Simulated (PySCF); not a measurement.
# C12H8FeN2: the cost of one run

Programs: PySCF 2.14.0, with density-fitted response routines of our own. Each step states its level of theory. These are calculated values for one molecule in the gas phase, unless marked as measured. Atoms are numbered from 0 throughout.

**1. The molecule as given**

23 atoms, charge 0, multiplicity 1; geometry from: GFN2-xTB.

Bonds of the start (Å): N0–C1 1.19, C1–C2 1.34, C2–C3 1.45, C3–C4 1.35, C4–C5 1.44, C5–C6 1.35, N7–C8 1.19, C8–C9 1.34, C9–C10 1.45, C10–C11 1.35, C11–C12 1.44, C12–C13 1.35, C6–C2 1.45, C13–C9 1.45, C3–H15 1.07, C4–H16 1.07, C5–H17 1.07, C6–H18 1.07, C10–H19 1.07, C11–H20 1.07, C12–H21 1.07, C13–H22 1.07.

**2. Relaxing the molecule at PBE0-D3(BJ)/def2-SVP**

What the job is given:

```
{"job": {"xc": "PBE0", "basis": "def2-SVP", "d3": "d3bj", "grid": 1, "kind": "geom"}, "charge": 0, "multiplicity": 1}
N     -0.233660     0.868480     1.406000
C     -0.304380     1.478850     2.426800
C     -0.378120     2.158790     3.574060
C      0.715070     2.433430     4.479770
C      0.215940     3.139370     5.522260
C     -1.194930     3.342990     5.317410
C     -1.560020     2.757210     4.152070
N      0.075520    -0.855710    -1.430990
C      0.226380    -1.472560    -2.439130
C      0.402280    -2.160740    -3.570240
C     -0.623990    -2.580880    -4.497250
C     -0.015780    -3.245240    -5.508760
C      1.403570    -3.270130    -5.266300
C      1.663260    -2.625450    -4.103880
Fe    -0.093130    -0.004940    -0.007000
H      1.726170     2.108830     4.320760
H      0.766710     3.497360     6.373170
H     -1.837890     3.877850     5.992650
H     -2.534470     2.724790     3.702480
H     -1.671630    -2.385200    -4.367240
H     -0.496290    -3.689390    -6.361560
H      2.125420    -3.730860    -5.916070
H      2.614700    -2.459290    -3.634700
```

**Question.** How long does this first job take on 8 threads of Arm Neoverse V1, shared host?

About 7.1 min.
